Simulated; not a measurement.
# Tm3ZrO: from a guess to a relaxed structure, part 3 of 3

The task: take a trial cell of Tm3ZrO to zero force and stress.

DFT PBE, scalar-relativistic, plane waves, PAW; 4f electrons in the core of a trivalent norm-conserving potential.

## Step 6: Variant: ecutwfc 18.4 Ry

Input file input.yaml:

```yaml
crystal:
  lattice:
    - [4.7429866059, 0.0, 0.0]
    - [0.0, 4.7429866059, 0.0]
    - [0.0, 0.0, 4.7429866059]
  atoms:
    - { symbol: Tm, position: [0.0, 0.0, 0.5] }
    - { symbol: Tm, position: [0.0, 0.5, 0.0] }
    - { symbol: Tm, position: [0.5, 0.0, 0.0] }
    - { symbol: Zr, position: [0.5, 0.5, 0.5] }
    - { symbol: O, position: [0.0, 0.0, 0.0] }
basis:
  ecutwfc: "18.4 Ry"
kpoints:
  mp_grid: { grid: [8, 8, 8] }
hamiltonian:
  xc: pbe
  pseudopotentials:
    kind: paw
    paw: { Tm: "pseudopotentials/pbe/nc/lanthanide_3plus/Tm.nc.paw" }
scf:
  occupations: { method: gaussian, width: 0.1 }
output:
  forces: true
  eigenvalues: true
  stress: true
relax:
  adjacent_minimum: "off"
  f_tol: 0.01
  max_steps: 80
  cell: { stress_tol: 0.05 }
```

Launch:

```bash
> dft run input.yaml --threads 1 --pin off --max-ram 2560MiB --backend cpu --events-out ev --progress --plain --runs-dir out
```

Standard output:

```text
Warning: basis.ecutwfc = 250.34475346308957 eV is below the records' recommended 680.284656 eV, and the density's cutoff is lower with it unless basis.ecutrho_ratio is high enough to keep the records' density cutoff: compare with a run at a higher cutoff
Warning: RAYON_NUM_THREADS=1 ignored (pool sized by the plan → 1); use --threads N
The last accepted step is kept in <dir> (removed where the run ends without a failure and the disk answers)
Tm: read from a norm-conserving record beside PAW files; such a site has no one-centre terms, and under a hybrid no exact exchange with its core (scaled_semilocal), whatever hamiltonian.pseudopotentials.frozen_core_exchange says
Engine: dft, x86_64-unknown-linux-gnu
Pseudopotentials: kind: paw
Pseudopotential: Tm, nc, valence charge 11, recommended cutoff 680.284656 eV (normal), <dir>
Pseudopotential: Zr, paw, valence charge 12, recommended cutoff 420 eV (normal), Zr.paw
Pseudopotential: O, paw, valence charge 6, recommended cutoff 420 eV (normal), O.paw
Functional definition: PBE
  parameter kappa = 0.804
  parameter beta = 0.06672455060314922
  exchange = pbe_x(kappa = kappa, mu = beta*pi^2/3)
  correlation = pbe_c(beta = beta)
Crystal: 5 atoms, lattice volume = 106.698 Å³
Basis set: ecut = 250.34475346308957 eV, 949 PW (Γ), exchange–correlation on 50×50×50 points (8 copies of the dense FFT grid, shifted against one another)
Bands: 31, of which v1, the nominal top of the filled ones, is band 26 counted from 1 (25 counted from 0)
Symmetry: 48 space group operations
Space group: Pm-3m (ITA 221), of the structure as read, at distance tolerance 4.7e-5 Å
k-points: 35 of 512
Non-local potential: Tm, projectors of the file, l = 0: 2, l = 1: 2, l = 2: 2, l = 3: 1
Non-local potential: Zr, projectors of the file, l = 0: 3, l = 1: 2, l = 2: 2, l = 3: 2
Non-local potential: O, projectors of the file, l = 0: 2, l = 1: 2, l = 2: 1
PAW form: soft (Blöchl's): semilocal exchange-correlation on the pseudo side does not see the compensation charge
PAW one-centre angular grid: Zr, 590 points (default); XC on 64 Gauss nodes
PAW one-centre angular grid: O, 110 points (default); XC on 64 Gauss nodes
Initial density: superposition of atomic densities (chi_scale 0.1, normalization cell, long waves kept (reshape's long-wave potential 0.03 eV rms))
Initial wavefunctions: pseudopotential atomic-orbital guess
Functional: x = pbe(κ = 0.804, μ = 0.2195149727645171), c = pbe(β = 0.06672455060314922)
SCF iter   1: F=—  HF=-8492.424018 eV  |F-HF|=—  |Δ(HF+E_count)|=         —  Δρ=1.71e-1  dr2=5.38e1  ethr=3.10e-3  ⟨swp⟩=5.0  Hψ=4285  notcnv=0
preconditioner: auto → Kerker (q_TF=auto, 2.412 Å⁻¹)  [metal: Δε(μ)=0.009 eV  Ē_g=4.276 eV  σ=0.100 eV  W_gap=0.05  n_scr=26 (ndim 8)  ℏωp=15.7 eV  f_vac=0.000  D(μ)=11.30/eV (n_scr^D=146)]
SCF iter   2: F=—  HF=-8489.254698 eV  |F-HF|=—  |Δ(HF+E_count)|=    3.17e0  Δρ=9.73e-2  dr2=1.89e1  ethr=3.10e-3  ⟨swp⟩=2.1  Hψ=1865  notcnv=0  defer=16
SCF iter   3: F=—  HF=-8486.920994 eV  |F-HF|=—  |Δ(HF+E_count)|=    2.33e0  Δρ=3.27e-2  dr2=3.34e0  ethr=3.10e-3  ⟨swp⟩=2.6  Hψ=1691  notcnv=0  defer=17
SCF iter   4: F=—  HF=-8486.401923 eV  |F-HF|=—  |Δ(HF+E_count)|=   5.19e-1  Δρ=1.69e-2  dr2=8.88e-1  ethr=3.10e-3  ⟨swp⟩=2.2  Hψ=1739  notcnv=0  defer=13
SCF iter   5: F=—  HF=-8486.234959 eV  |F-HF|=—  |Δ(HF+E_count)|=   1.67e-1  Δρ=8.18e-3  dr2=2.03e-1  ethr=1.74e-3  ⟨swp⟩=1.9  Hψ=1439  notcnv=0  defer=16
SCF iter   6: F=—  HF=-8486.190610 eV  |F-HF|=—  |Δ(HF+E_count)|=   4.43e-2  Δρ=1.40e-3  dr2=3.01e-3  ethr=3.98e-4  ⟨swp⟩=2.1  Hψ=1660  notcnv=0  defer=17
SCF iter   7: F=—  HF=-8486.190688 eV  |F-HF|=—  |Δ(HF+E_count)|=   7.86e-5  Δρ=8.66e-4  dr2=2.58e-3  ethr=5.90e-6  ⟨swp⟩=2.1  Hψ=1386  notcnv=0  defer=16
SCF iter   8: F=—  HF=-8486.190141 eV  |F-HF|=—  |Δ(HF+E_count)|=   5.47e-4  Δρ=1.23e-4  dr2=2.31e-5  ethr=5.06e-6  ⟨swp⟩=2.0  Hψ=1349  notcnv=0  defer=16
SCF iter   9: F=—  HF=-8486.188316 eV  |F-HF|=—  |Δ(HF+E_count)|=   1.83e-3  Δρ=7.37e-5  dr2=7.77e-6  ethr=4.53e-8  ⟨swp⟩=2.0  Hψ=1974  notcnv=0  defer=16
SCF iter  10: F=-8486.188315 eV  HF=-8486.188315 eV  |F-HF|=1.24e-8  |Δ(HF+E_count)|=   1.38e-6  Δρ=8.04e-6  dr2=5.28e-8  ethr=1.96e-10  ⟨swp⟩=6.7  Hψ=5165  notcnv=0
SCF 1 converged in 10 iterations: F = -8486.188315 eV  dr2 = 5.28e-8
relax step   1: F+E_penalty+E_count = -8486.18831475 eV  Δ(F+E_penalty+E_count) = +0.000e0 eV  max|allowed force component| = 2.616e-29 eV/Å  Δτ_max = 0.0000 Å  P = +0.294 GPa  Ω = 106.698 Å³  (10 SCF iters, dr2 threshold 1.00e-7 eV, accepted)
Crystal: 5 atoms, lattice volume = 107.363 Å³
Initial density: handed on by an earlier stage of this run
Initial wavefunctions: those handed on with the density
iter 1 solved again at ethr=6.01e-7 eV; its pass at ethr=3.10e-3 eV (dr2=3.06e-4 eV) is discarded
SCF iter   1: F=—  HF=-8486.079840 eV  |F-HF|=—  |Δ(HF+E_count)|=         —  Δρ=5.55e-4  dr2=2.68e-4  ethr=6.01e-7  ⟨swp⟩=2.1  Hψ=5432  notcnv=0
preconditioner: auto → Kerker (q_TF=auto, 2.410 Å⁻¹)  [metal: Δε(μ)=0.013 eV  Ē_g=4.077 eV  σ=0.100 eV  W_gap=0.08  n_scr=26 (ndim 8)  ℏωp=14.8 eV  f_vac=0.000  D(μ)=5.64/eV (n_scr^D=56)]
SCF iter   2: F=—  HF=-8486.079828 eV  |F-HF|=—  |Δ(HF+E_count)|=   1.22e-5  Δρ=2.75e-4  dr2=6.12e-5  ethr=5.25e-7  ⟨swp⟩=2.0  Hψ=1191  notcnv=0
SCF iter   3: F=—  HF=-8486.078022 eV  |F-HF|=—  |Δ(HF+E_count)|=   1.81e-3  Δρ=1.20e-4  dr2=1.28e-5  ethr=1.20e-7  ⟨swp⟩=2.0  Hψ=1679  notcnv=0
SCF iter   4: F=—  HF=-8486.078019 eV  |F-HF|=—  |Δ(HF+E_count)|=   2.25e-6  Δρ=3.60e-5  dr2=2.71e-6  ethr=2.50e-8  ⟨swp⟩=2.0  Hψ=1257  notcnv=0
SCF iter   5: F=—  HF=-8486.078019 eV  |F-HF|=—  |Δ(HF+E_count)|=   4.94e-7  Δρ=1.89e-5  dr2=2.20e-7  ethr=5.32e-9  ⟨swp⟩=2.0  Hψ=1352  notcnv=0
SCF iter   6: F=-8486.078019 eV  HF=-8486.078019 eV  |F-HF|=5.71e-10  |Δ(HF+E_count)|=   1.30e-8  Δρ=2.92e-6  dr2=6.70e-9  ethr=4.24e-10  ⟨swp⟩=3.8  Hψ=3100  notcnv=0
SCF 2 converged in 6 iterations: F = -8486.078019 eV  dr2 = 6.70e-9
relax step   2: F+E_penalty+E_count = -8486.07801896 eV  Δ(F+E_penalty+E_count) = +1.103e-1 eV  max|allowed force component| = 3.037e-30 eV/Å  Δτ_max = 0.0000 Å  P = -0.446 GPa  Ω = 107.363 Å³  energy of the carried Pulay correction = -1.100e-1 eV  (6 SCF iters, dr2 threshold 2.16e-7 eV, rejected (line search))
Crystal: 5 atoms, lattice volume = 106.961 Å³
iter 1 solved again at ethr=2.06e-7 eV; its pass at ethr=3.10e-3 eV (dr2=1.05e-4 eV) is discarded
SCF iter   1: F=—  HF=-8486.146748 eV  |F-HF|=—  |Δ(HF+E_count)|=         —  Δρ=3.40e-4  dr2=9.33e-5  ethr=2.06e-7  ⟨swp⟩=2.1  Hψ=5422  notcnv=0
preconditioner: auto → Kerker (q_TF=auto, 2.411 Å⁻¹)  [metal: Δε(μ)=0.013 eV  Ē_g=4.083 eV  σ=0.100 eV  W_gap=0.07  n_scr=26 (ndim 8)  ℏωp=14.8 eV  f_vac=0.000  D(μ)=5.58/eV (n_scr^D=56)]
SCF iter   2: F=—  HF=-8486.144930 eV  |F-HF|=—  |Δ(HF+E_count)|=   1.82e-3  Δρ=1.67e-4  dr2=2.60e-5  ethr=1.83e-7  ⟨swp⟩=2.0  Hψ=1714  notcnv=0
SCF iter   3: F=—  HF=-8486.144928 eV  |F-HF|=—  |Δ(HF+E_count)|=   1.97e-6  Δρ=7.89e-5  dr2=4.82e-6  ethr=5.11e-8  ⟨swp⟩=2.0  Hψ=1278  notcnv=0
SCF iter   4: F=—  HF=-8486.144929 eV  |F-HF|=—  |Δ(HF+E_count)|=   5.47e-7  Δρ=1.83e-5  dr2=8.00e-7  ethr=9.44e-9  ⟨swp⟩=2.0  Hψ=1244  notcnv=0
SCF iter   5: F=—  HF=-8486.144929 eV  |F-HF|=—  |Δ(HF+E_count)|=   1.70e-7  Δρ=1.14e-5  dr2=7.56e-8  ethr=1.57e-9  ⟨swp⟩=2.0  Hψ=1348  notcnv=0
SCF iter   6: F=—  HF=-8486.144929 eV  |F-HF|=—  |Δ(HF+E_count)|=   5.44e-9  Δρ=1.21e-6  dr2=1.11e-9  ethr=1.48e-10  ⟨swp⟩=3.0  Hψ=1830  notcnv=0
SCF iter   7: F=—  HF=-8486.144929 eV  |F-HF|=—  |Δ(HF+E_count)|=  2.24e-10  Δρ=2.21e-7  dr2=6.05e-11  ethr=2.19e-12  ⟨swp⟩=2.0  Hψ=1320  notcnv=0
SCF iter   8: F=-8486.144929 eV  HF=-8486.144929 eV  |F-HF|=0.00e0  |Δ(HF+E_count)|=  3.64e-12  Δρ=3.63e-8  dr2=1.27e-12  ethr=1.00e-12  ⟨swp⟩=4.0  Hψ=3244  notcnv=0
SCF 3 converged in 8 iterations: F = -8486.144929 eV  dr2 = 1.27e-12
relax step   3: F+E_penalty+E_count = -8486.14492870 eV  Δ(F+E_penalty+E_count) = +4.339e-2 eV  max|allowed force component| = 1.091e-29 eV/Å  Δτ_max = 0.0000 Å  P = -0.000 GPa  Ω = 106.961 Å³  energy of the carried Pulay correction = -4.363e-2 eV  (8 SCF iters, accepted)
Initial wavefunctions: pseudopotential atomic-orbital guess (no wavefunctions were taken with the density)
iter 1 solved again at ethr=1.16e-7 eV; its pass at ethr=3.10e-3 eV (dr2=5.91e-5 eV) is discarded
SCF iter   1: F=—  HF=-8486.172991 eV  |F-HF|=—  |Δ(HF+E_count)|=         —  Δρ=1.76e-4  dr2=1.65e-5  ethr=1.16e-7  ⟨swp⟩=3.2  Hψ=6611  notcnv=0
preconditioner: auto → Kerker (q_TF=auto, 2.411 Å⁻¹)  [metal: Δε(μ)=0.014 eV  Ē_g=4.085 eV  σ=0.100 eV  W_gap=0.08  n_scr=26 (ndim 8)  ℏωp=14.8 eV  f_vac=0.000  D(μ)=5.59/eV (n_scr^D=56)]
SCF iter   2: F=—  HF=-8486.171192 eV  |F-HF|=—  |Δ(HF+E_count)|=   1.80e-3  Δρ=6.87e-5  dr2=2.67e-6  ethr=3.23e-8  ⟨swp⟩=2.0  Hψ=1962  notcnv=0
SCF iter   3: F=—  HF=-8486.171194 eV  |F-HF|=—  |Δ(HF+E_count)|=   1.30e-6  Δρ=4.02e-5  dr2=4.72e-7  ethr=5.23e-9  ⟨swp⟩=2.0  Hψ=1251  notcnv=0
SCF iter   4: F=—  HF=-8486.171195 eV  |F-HF|=—  |Δ(HF+E_count)|=   1.10e-6  Δρ=7.77e-6  dr2=4.94e-8  ethr=9.26e-10  ⟨swp⟩=2.0  Hψ=1430  notcnv=0
SCF iter   5: F=—  HF=-8486.171195 eV  |F-HF|=—  |Δ(HF+E_count)|=   2.24e-9  Δρ=1.90e-6  dr2=2.47e-9  ethr=9.69e-11  ⟨swp⟩=2.0  Hψ=1277  notcnv=0
SCF iter   6: F=—  HF=-8486.171195 eV  |F-HF|=—  |Δ(HF+E_count)|=  2.11e-10  Δρ=3.89e-7  dr2=1.39e-10  ethr=4.84e-12  ⟨swp⟩=2.0  Hψ=1294  notcnv=0
SCF iter   7: F=-8486.171195 eV  HF=-8486.171195 eV  |F-HF|=1.82e-12  |Δ(HF+E_count)|=  1.64e-11  Δρ=5.54e-8  dr2=2.90e-12  ethr=1.00e-12  ⟨swp⟩=4.0  Hψ=3327  notcnv=0
SCF 4 converged in 7 iterations: F = -8486.171195 eV  dr2 = 2.90e-12
relax step   4: F+E_penalty+E_count = -8486.17119462 eV  Δ(F+E_penalty+E_count) = -2.627e-2 eV  max|allowed force component| = 9.256e-30 eV/Å  Δτ_max = 0.0000 Å  P = +0.108 GPa  Ω = 106.961 Å³  stress off target by 1.08e-1 GPa  SCF on the basis re-selected at this cell (its energy is not comparable with the rows above)  (7 SCF iters)
basis re-selected at this cell: Δ(F+E_penalty+E_count) = -2.627e-2 eV, ΔP = +0.108 GPa vs the last step (what re-selecting the basis moved, of the pressure what is left beyond the Pulay correction that the steps carried, after the strain that the cell walked since its last selection, with what the two solves' SCF thresholds leave and, on support functions, any second-order correction that the steps lacked; it is no measure of the basis error at this ecutwfc). This SCF's stress stands 1.08e-1 GPa from its target on what of the cell is left free (relax.cell.stress_tol is 5.00e-2 GPa) and its largest allowed force component is 9.26e-30 eV/Å (relax.f_tol is 1.00e-2 eV/Å): not within both, so this SCF does not close the relaxation
Crystal: 5 atoms, lattice volume = 107.059 Å³
iter 1 solved again at ethr=1.48e-8 eV; its pass at ethr=3.10e-3 eV (dr2=7.54e-6 eV) is discarded
SCF iter   1: F=—  HF=-8486.156924 eV  |F-HF|=—  |Δ(HF+E_count)|=         —  Δρ=8.82e-5  dr2=7.04e-6  ethr=1.48e-8  ⟨swp⟩=2.2  Hψ=5428  notcnv=0
preconditioner: auto → Kerker (q_TF=auto, 2.411 Å⁻¹)  [metal: Δε(μ)=0.014 eV  Ē_g=4.082 eV  σ=0.100 eV  W_gap=0.08  n_scr=26 (ndim 8)  ℏωp=14.8 eV  f_vac=0.000  D(μ)=5.60/eV (n_scr^D=56)]
SCF iter   2: F=—  HF=-8486.155126 eV  |F-HF|=—  |Δ(HF+E_count)|=   1.80e-3  Δρ=5.09e-5  dr2=1.33e-6  ethr=1.38e-8  ⟨swp⟩=2.0  Hψ=1978  notcnv=0
SCF iter   3: F=—  HF=-8486.155126 eV  |F-HF|=—  |Δ(HF+E_count)|=   1.12e-8  Δρ=1.88e-5  dr2=5.83e-7  ethr=2.61e-9  ⟨swp⟩=2.0  Hψ=1281  notcnv=0
SCF iter   4: F=—  HF=-8486.155126 eV  |F-HF|=—  |Δ(HF+E_count)|=   5.69e-8  Δρ=7.02e-6  dr2=1.40e-7  ethr=1.14e-9  ⟨swp⟩=2.0  Hψ=1207  notcnv=0
SCF iter   5: F=-8486.155126 eV  HF=-8486.155126 eV  |F-HF|=3.27e-11  |Δ(HF+E_count)|=   3.44e-8  Δρ=2.35e-6  dr2=3.22e-9  ethr=5.75e-11  ⟨swp⟩=2.3  Hψ=3505  notcnv=0
SCF 5 converged in 5 iterations: F = -8486.155126 eV  dr2 = 3.22e-9
relax step   5: F+E_penalty+E_count = -8486.15512613 eV  Δ(F+E_penalty+E_count) = +1.607e-2 eV  max|allowed force component| = 4.773e-30 eV/Å  Δτ_max = 0.0000 Å  P = +0.020 GPa  Ω = 107.059 Å³  energy of the carried Pulay correction = -1.611e-2 eV  (5 SCF iters, dr2 threshold 2.93e-8 eV, accepted)
iter 1 solved again at ethr=8.93e-8 eV; its pass at ethr=3.10e-3 eV (dr2=4.56e-5 eV) is discarded
SCF iter   1: F=—  HF=-8486.170971 eV  |F-HF|=—  |Δ(HF+E_count)|=         —  Δρ=1.01e-4  dr2=7.55e-6  ethr=8.93e-8  ⟨swp⟩=3.3  Hψ=6740  notcnv=0
preconditioner: auto → Kerker (q_TF=auto, 2.411 Å⁻¹)  [metal: Δε(μ)=0.016 eV  Ē_g=4.082 eV  σ=0.100 eV  W_gap=0.09  n_scr=26 (ndim 8)  ℏωp=14.8 eV  f_vac=0.000  D(μ)=5.60/eV (n_scr^D=56)]
SCF iter   2: F=—  HF=-8486.169180 eV  |F-HF|=—  |Δ(HF+E_count)|=   1.79e-3  Δρ=4.56e-5  dr2=1.65e-6  ethr=1.48e-8  ⟨swp⟩=2.0  Hψ=1984  notcnv=0
SCF iter   3: F=—  HF=-8486.169178 eV  |F-HF|=—  |Δ(HF+E_count)|=   1.50e-6  Δρ=2.42e-5  dr2=3.08e-7  ethr=3.24e-9  ⟨swp⟩=2.0  Hψ=1247  notcnv=0
SCF iter   4: F=—  HF=-8486.169178 eV  |F-HF|=—  |Δ(HF+E_count)|=   3.70e-8  Δρ=7.97e-6  dr2=6.80e-8  ethr=6.04e-10  ⟨swp⟩=2.0  Hψ=1434  notcnv=0
SCF iter   5: F=—  HF=-8486.169178 eV  |F-HF|=—  |Δ(HF+E_count)|=   9.29e-9  Δρ=3.43e-6  dr2=1.16e-8  ethr=1.33e-10  ⟨swp⟩=2.0  Hψ=1258  notcnv=0
SCF iter   6: F=—  HF=-8486.169178 eV  |F-HF|=—  |Δ(HF+E_count)|=  4.95e-10  Δρ=5.04e-7  dr2=6.91e-10  ethr=2.28e-11  ⟨swp⟩=2.0  Hψ=1291  notcnv=0
SCF iter   7: F=-8486.169178 eV  HF=-8486.169178 eV  |F-HF|=1.82e-12  |Δ(HF+E_count)|=  7.46e-11  Δρ=1.16e-7  dr2=7.07e-12  ethr=1.00e-12  ⟨swp⟩=2.6  Hψ=3575  notcnv=0
SCF 6 converged in 7 iterations: F = -8486.169178 eV  dr2 = 7.07e-12
relax step   6: F+E_penalty+E_count = -8486.16917827 eV  Δ(F+E_penalty+E_count) = -1.405e-2 eV  max|allowed force component| = 1.985e-30 eV/Å  Δτ_max = 0.0000 Å  P = +0.033 GPa  Ω = 107.059 Å³  stress off target by 3.26e-2 GPa  SCF on the basis re-selected at this cell (its energy is not comparable with the rows above)  (7 SCF iters)
basis re-selected at this cell: Δ(F+E_penalty+E_count) = -1.405e-2 eV, ΔP = +0.012 GPa vs the last step (what re-selecting the basis moved, of the pressure what is left beyond the Pulay correction that the steps carried, after the strain that the cell walked since its last selection, with what the two solves' SCF thresholds leave and, on support functions, any second-order correction that the steps lacked; it is no measure of the basis error at this ecutwfc). This SCF's stress stands 3.26e-2 GPa from its target on what of the cell is left free (relax.cell.stress_tol is 5.00e-2 GPa) and its largest allowed force component is 1.99e-30 eV/Å (relax.f_tol is 1.00e-2 eV/Å): within both
SCF converged after 7 iterations
Free energy (F): -8486.169178 eV
Harris-Foulkes:  -8486.169178 eV  (|F-HF|=1.82e-12)
Internal energy: -8486.141180 eV  (E = F + TS)
E sigma→0 (E₀):  -8486.155179 eV
Entropy (-TS):   -0.027998 eV (-5.600 meV/atom)
Fermi energy:    12.424840 eV
--- Per-component energies (eV) ---
  E_band       = -472.451951
  E_kinetic    = 1441.240524
  E_local      = -2642.295716  (includes V_loc(G=0)·N_el)
  E_nonlocal   = 82.869130
  E_hartree    = 839.982717
  E_xc         = -1188.620325
  E_vxc        = -920.531951  (∫ρ·V_xc dr)
  E_paw        = -3109.755685  (= ΣΔE_a)
  E_vpaw       = -113.712595  (= ΣTr[D̂ρ^β])
  E_aug_tail   = 0.013227  (compensation charges beyond the density's cutoff)
  E_ewald      = -3909.575053
  E_smearing   = -0.027998  (= −TS)
  E_closure    = -0.000000  (closes the sum)
  Σ components = -8486.169178   (vs F -8486.169178, Δ=0.00e0)
--- Forces (eV/Å), atoms counted from 1 ---
  atom   1  Tm     0.00000000     0.00000000     0.00000000
  atom   2  Tm     0.00000000     0.00000000    -0.00000000
  atom   3  Tm     0.00000000    -0.00000000    -0.00000000
  atom   4  Zr     0.00000000     0.00000000    -0.00000000
  atom   5  O     -0.00000000    -0.00000000     0.00000000
  max |Σ_I F_I| component: 2.07e-30 eV/Å
--- Stress (GPa, compression-positive) ---
        0.032641      -0.000000      -0.000000
       -0.000000       0.032641      -0.000000
       -0.000000      -0.000000       0.032641
  P = ⅓ Tr σ = 0.0326 GPa (0.326 kbar)
--- Band table (eV; the first three rows and the last of 35) ---
  k-point 0: bands = ["-39.7944", "-39.6499", "-39.6499", "-36.1955", "-14.2534", "-14.2534", "-14.2534", "-12.8502", "-12.8502", "-12.8502", "-12.4308", "-12.4308", "-12.4308", "-12.2793", "-12.2793", "-12.2793", "-7.6366", "7.4091", "7.9311", "7.9311", "7.9311", "10.1438", "10.1438", "11.0576", "11.0576", "11.0576", "14.1733", "14.1733", "14.1733", "15.9757", "15.9757"]
  k-point 1: bands = ["-39.7989", "-39.6905", "-39.6734", "-36.1971", "-14.2535", "-14.2535", "-14.2523", "-12.8545", "-12.8427", "-12.8427", "-12.4390", "-12.4390", "-12.4335", "-12.3191", "-12.2897", "-12.2897", "-7.5640", "7.3714", "7.8417", "7.8513", "7.8513", "10.2054", "10.2776", "11.1286", "11.1911", "11.1911", "13.9833", "14.2508", "14.2508", "15.2956", "15.6600"]
  k-point 2: bands = ["-39.7531", "-39.6866", "-39.6731", "-36.1962", "-14.2449", "-14.2449", "-14.2404", "-12.8513", "-12.8195", "-12.8195", "-12.4489", "-12.4489", "-12.4381", "-12.4108", "-12.3104", "-12.3104", "-7.3823", "6.9856", "7.7866", "7.7866", "8.1790", "10.3182", "10.6442", "11.3693", "11.5862", "11.5862", "13.5063", "14.2680", "14.2680", "14.4177", "15.2631"]
  k-point 34: bands = ["-39.7184", "-39.7184", "-39.7184", "-36.1972", "-14.2787", "-14.2787", "-14.2787", "-13.6099", "-12.6728", "-12.6728", "-12.6728", "-12.3437", "-12.3437", "-12.2474", "-12.2474", "-12.2474", "-6.3176", "5.8977", "5.8977", "5.8977", "10.0792", "11.0152", "11.0152", "11.0152", "13.4308", "13.4308", "13.4308", "13.6417", "13.6417", "14.4502", "14.4502"]
--- Relaxed structure (4 steps of the walk, 3 accepted, 2 SCFs on fresh bases) ---
  F+E_penalty+E_count = -8486.16917827 eV   max|allowed force component| = 1.985e-30 eV/Å   (the final SCF, on the basis selected at the relaxed cell)
  cell:  # Å, volume = 107.0586 Å³
    - [4.748326265852629, -8.024708101613482e-36, -8.024708101613482e-36]
    - [0.0, 4.748326265852629, 0.0]
    - [-8.024708101613482e-36, 0.0, 4.748326265852629]
  atoms:
    - { symbol: Tm, position: [-6.493682320522246e-47, 3.968137935299164e-47, 0.5] }
    - { symbol: Tm, position: [-6.95530139313707e-47, 0.5, -2.4620535904909983e-48] }
    - { symbol: Tm, position: [0.5, -2.8025274367671717e-47, -1.1695016084597164e-47] }
    - { symbol: Zr, position: [0.5, 0.5, 0.5] }
    - { symbol: O, position: [-2.338950910966448e-47, -2.6486310891453944e-47, -8.617187566718494e-48] }
```

Run time: 48 s. Hardware: 1 thread of Intel Xeon at 2.50GHz (Skylake/Cascade Lake), shared host; peak memory 0.36 GiB.

```
    run     ending  energy change  pressure (GPa)  gap (eV)  force (eV/Å)  cycles     time
 step 5  converged              0             0.0      0.00          0.00       -  2.4 min
variant  converged  +2.35 eV/atom             0.0      0.00          0.00       -     48 s
```

Changing the cutoff moves the energy by +2.35 eV/atom. The lower cutoff gives the higher energy: the smaller basis describes the state less well. The log warns that the cutoff is under what these potentials recommend, so the shift is basis error. The variant is not converged in its settings.

## Step 7: Results

This closing draws on all 3 parts. Changes of volume or cell count from the first structure of part 1.

| quantity | value |
| --- | --- |
| symmetry at the end (tolerance 0.05 Å) | space group Pm-3m (No. 221) |
| conventional cell | a = 4.749 Å, b = 4.749 Å, c = 4.749 Å, α = 90.00°, β = 90.00°, γ = 90.00° |
| volume | 21.42 Å³/atom |
| energy over the elements (uncorrected; H, N, O, F and Cl as molecules) | -1.10 eV/atom |
| gap on the mesh | none (metal) |

The symmetry goes from space group Cmmm (No. 65) to space group Pm-3m (No. 221), and the volume per atom grows by 33.8 % from the first guess. It lies below the elements, which doesn't yet make it stable: competing phases were not computed in this session. No finished test with a distortion of lower symmetry is shown, so the end may be a saddle point. Spin-orbit coupling is left out for Tm. A spin-polarised run here lost its starting moments, which speaks against magnetism, though one start doesn't rule it out. The lanthanide's 4f electrons sit in the core of its potential, so it is trivalent by construction and shows no f bands or moments. Other magnetic orders were not searched.

